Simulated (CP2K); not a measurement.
# CH7BrPSi+ (SMILES C[Si@@H]([P@H3+])Br): AM1

What is the energy difference between two shapes of CH7BrPSi+ at AM1? 

The results are computed with CP2K 2026.2.

3 further runs of the same task are left out: 2 that didn't finish, 1 set aside as unsound or not needed.

**1. The structure to begin with**

The species is CH7BrPSi+ (11 atoms), meant as a singlet with charge +1. SMILES: `C[Si@@H]([P@H3+])Br`. Geometry: relaxed at GFN2-xTB.

Bond lengths: C1–Si2 1.884 Å, Si2–P3 2.388 Å, Si2–Br4 2.205 Å, C1–H5 1.089 Å, C1–H6 1.091 Å, C1–H7 1.089 Å, Si2–H8 1.453 Å, P3–H9 1.377 Å, P3–H10 1.377 Å, P3–H11 1.378 Å. Some angles: C1–Si2–P3 102.3°, C1–Si2–Br4 114.6°, P3–Si2–Br4 100.8°, C1–Si2–H8 122.8°, P3–Si2–H8 100.6°, Br4–Si2–H8 111.4°, Si2–C1–H5 112.2°, Si2–C1–H6 111.4°, Si2–C1–H7 110.9°, Si2–P3–H9 117.2°.

**2. Energy and forces at AM1**

gas.inp

```
&GLOBAL
 PROJECT gas
 RUN_TYPE ENERGY_FORCE
 PRINT_LEVEL MEDIUM
&END

&FORCE_EVAL
 METHOD Quickstep
 &DFT
  CHARGE 1
  MULTIPLICITY 1
  &QS
   METHOD AM1
   EPS_DEFAULT 1.0E-10
   &SE
    &COULOMB
     CUTOFF [angstrom] 50
     RC_RANGE [angstrom] 0
    &END
    &EXCHANGE
     CUTOFF [angstrom] 50
     RC_RANGE [angstrom] 0
    &END
   &END
  &END
  &POISSON
   PERIODIC NONE
   POISSON_SOLVER ANALYTIC
  &END
  &SCF
   SCF_GUESS ATOMIC
   EPS_SCF 1.0E-06
   MAX_SCF 40
   &OT ON
    MINIMIZER DIIS
    PRECONDITIONER FULL_SINGLE_INVERSE
   &END
   &OUTER_SCF
    EPS_SCF 1.0E-06
    MAX_SCF 10
   &END
  &END
  &PRINT
   &MOMENTS
    PERIODIC F
    REFERENCE COM
    MAX_MOMENT 1
   &END
   &MO_CUBES
    NLUMO 1
    NHOMO -1
    WRITE_CUBE F
   &END
   &HIRSHFELD OFF
   &END
  &END
 &END
 &SUBSYS
  &CELL
   ABC [angstrom] 19.2 19.6 21.1
   PERIODIC NONE
  &END
  &COORD
   C     -0.664700     0.452820     1.536650
   Si    -0.344520    -0.909040     0.274460
   P      0.626680     0.298340    -1.542910
   Br     1.308600    -2.271790     0.794470
   H     -1.336100     1.219440     1.153570
   H      0.263820     0.937710     1.842340
   H     -1.121190     0.046830     2.437760
   H     -1.415100    -1.611210    -0.413510
   H      1.799000     0.976680    -1.294210
   H     -0.118360     1.291750    -2.139090
   H      1.001870    -0.431510    -2.649530
  &END
  &TOPOLOGY
   &CENTER_COORDINATES
   &END
  &END
 &END
 &PRINT
  &FORCES ON
  &END
 &END
&END
```

Run with:

```bash
$ OMP_NUM_THREADS=1 cp2k.psmp -i gas.inp > gas.out 2>&1
```

The program printed:

```text
CP2K| version string:                                       CP2K version 2026.2
[...]
 GLOBAL| Method name                                                        CP2K
[...]
 GLOBAL| Run type                                                   ENERGY_FORCE
[...]
                             - Atoms:                                         11
[...]
                             - Spherical basis functions:                     23
[...]
 Number of electrons:                                                         26
[...]
     1 OT DIIS     0.80E-01    0.0     0.35498218       -24.4060086851 -2.44E+01
[...]
    15 OT DIIS     0.80E-01    0.0     0.00000095       -28.7416557648 -8.67E-11
  *** SCF run converged in    15 steps ***
  Core-core repulsion energy [eV]:                           1496.02762627745551
  Core Hamiltonian energy [eV]:                             -1219.44468659535642
  Two-electron integral energy [eV]:                        -2117.36633474035170
  Electronic energy [eV]:                                   -2278.12785396553227
  Total energy [eV]:                                         -782.10022768807676
  Atomic reference energy [eV]:                               788.70637138617781
  Heat of formation [kcal/mol]:                               152.34130480443059
[...]
 SE_DIPOLE| Moment [Debye]          2.68229237      -5.98091673       4.63959885
 SE_DIPOLE| Derivative [a.u.]       0.00000000       0.00000000       0.00000000
 *** WARNING in qs_scf_post_se.F:140 :: Printing of MO cube files not ***
 *** implemented for Semi-Empirical method.                           ***
 ENERGY| Total FORCE_EVAL ( QS ) energy [hartree]            -28.741655764808471
 FORCES| Atomic forces [hartree/bohr]
 FORCES|   Atom     x               y               z               |f|
 FORCES|      1  6.31106037E-03 -2.99157280E-02 -2.74509869E-02   4.10893776E-02
 FORCES|      2 -4.69896205E-03  9.36551271E-03  3.16376534E-02   3.33276790E-02
 FORCES|      3  6.11658526E-03  5.06770841E-03 -1.88218323E-02   2.04292842E-02
 FORCES|      4  2.82630974E-04 -1.00732286E-03  1.36941357E-03   1.72333199E-03
 FORCES|      5 -1.30124402E-02  1.34397427E-02 -6.92613683E-03   1.99479737E-02
 FORCES|      6  1.54530185E-02  7.84223892E-03  5.42457686E-03   1.81582633E-02
 FORCES|      7 -9.78704421E-03 -1.05612502E-02  1.73560630E-02   2.25512564E-02
 FORCES|      8 -1.54766267E-03  4.52535808E-03 -8.09589975E-04   4.85072793E-03
 FORCES|      9  2.76898283E-03  1.72113797E-03  1.29416109E-03   3.50776777E-03
 FORCES|     10 -2.25506155E-03  1.85718166E-03 -6.55527982E-04   2.99401791E-03
 FORCES|     11  3.68892671E-04 -2.33457945E-03 -2.41779392E-03   3.38113449E-03
 FORCES| Sum    -6.80011603E-16 -4.16333634E-17 -6.17561557E-16
 FORCES| Total atomic force                                       9.19527810E-16
[...]
```

It took 0.69 s on 1 thread of Arm Neoverse V1, shared host.

**3. The distorted shape, same level**

calc.inp

```
&GLOBAL
 PROJECT calc
 RUN_TYPE ENERGY_FORCE
 PRINT_LEVEL MEDIUM
&END GLOBAL

&FORCE_EVAL
 METHOD QS
 &DFT
  CHARGE 1
  MULTIPLICITY 1
  &QS
   METHOD AM1
   EPS_DEFAULT 1.0E-10
   &SE
    &COULOMB
     CUTOFF [angstrom] 50
     RC_RANGE [angstrom] 0
    &END COULOMB
    &EXCHANGE
     CUTOFF [angstrom] 50
     RC_RANGE [angstrom] 0
    &END EXCHANGE
   &END SE
  &END QS
  &POISSON
   PERIODIC NONE
   POISSON_SOLVER ANALYTIC
  &END POISSON
  &SCF
   SCF_GUESS ATOMIC
   EPS_SCF 1.0E-06
   MAX_SCF 40
   &OT ON
    MINIMIZER DIIS
    PRECONDITIONER FULL_SINGLE_INVERSE
   &END OT
   &OUTER_SCF
    EPS_SCF 1.0E-06
    MAX_SCF 10
   &END OUTER_SCF
  &END SCF
  &PRINT
   &MOMENTS
    PERIODIC F
    REFERENCE COM
    MAX_MOMENT 1
   &END MOMENTS
   &MO_CUBES
    NLUMO 1
    NHOMO -1
    WRITE_CUBE F
   &END MO_CUBES
   &HIRSHFELD OFF
   &END HIRSHFELD
  &END PRINT
 &END DFT
 &SUBSYS
  &CELL
   ABC [angstrom] 19.3 19.5 21
   PERIODIC NONE
  &END CELL
  &COORD
   C     -0.729782     0.452465     1.459199
   Si    -0.298229    -0.986176     0.173695
   P      0.612361     0.341040    -1.566297
   Br     1.304258    -2.224553     0.782923
   H     -1.328528     1.240314     1.160375
   H      0.401343     0.829061     1.806471
   H     -1.036216    -0.000559     2.356325
   H     -1.471138    -1.570769    -0.372105
   H      1.804594     1.019856    -1.199109
   H     -0.155608     1.155633    -2.184564
   H      0.989971    -0.424474    -2.659485
  &END COORD
  &TOPOLOGY
   &CENTER_COORDINATES
   &END CENTER_COORDINATES
  &END TOPOLOGY
 &END SUBSYS
 &PRINT
  &FORCES ON
  &END FORCES
 &END PRINT
&END FORCE_EVAL
```

Run with:

```bash
$ OMP_NUM_THREADS=1 cp2k.psmp calc.inp > calc.out
```

The program printed, cut to the lines that bear on the results:

```text
CP2K| version string:                                       CP2K version 2026.2
[...]
 GLOBAL| Method name                                                        CP2K
[...]
 GLOBAL| Run type                                                   ENERGY_FORCE
[...]
                             - Atoms:                                         11
[...]
                             - Spherical basis functions:                     23
[...]
 Number of electrons:                                                         26
[...]
     1 OT DIIS     0.80E-01    0.0     0.35376527       -24.3493711554 -2.43E+01
[...]
    18 OT DIIS     0.80E-01    0.0     0.00000099       -28.7097315732 -1.36E-10
  *** SCF run converged in    18 steps ***
  Core-core repulsion energy [eV]:                           1504.83666232672704
  Core Hamiltonian energy [eV]:                             -1215.79694333724456
  Two-electron integral energy [eV]:                        -2140.54249049252985
  Electronic energy [eV]:                                   -2286.06818858350971
  Total energy [eV]:                                         -781.23152625678256
  Atomic reference energy [eV]:                               788.70637138617781
  Heat of formation [kcal/mol]:                               172.37403729961795
[...]
 SE_DIPOLE| Moment [Debye]          1.83037453      -5.26361919       4.82743580
 SE_DIPOLE| Derivative [a.u.]       0.00000000       0.00000000       0.00000000
 *** WARNING in qs_scf_post_se.F:140 :: Printing of MO cube files not ***
 *** implemented for Semi-Empirical method.                           ***
 ENERGY| Total FORCE_EVAL ( QS ) energy [hartree]            -28.709731573254174
[...]
```

It took 0.75 s on 1 thread of Arm Neoverse V1, shared host.

**4. Outcome**

Level: AM1.

| quantity | value |
| --- | --- |
| first shape: total energy | -28.74166 Eh |
| first shape: heat of formation at this unrelaxed shape | 152.3 kcal/mol |
| first shape: largest force on an atom | 2.113 eV/Å |
| distorted shape: total energy | -28.70973 Eh |
| distorted shape: heat of formation at this unrelaxed shape | 172.4 kcal/mol |
| distorted shape: largest force on an atom | 6.166 eV/Å |
| energy change with the atoms displaced | 0.869 eV |

**Reading.** With the atoms displaced the energy rises by 0.87 eV (83.8 kJ/mol). The first shape isn't relaxed at this level, so the change isn't measured from a minimum. The largest force (first shape) is 2.11 eV/Å: the shape isn't a stationary point for this species at this level.
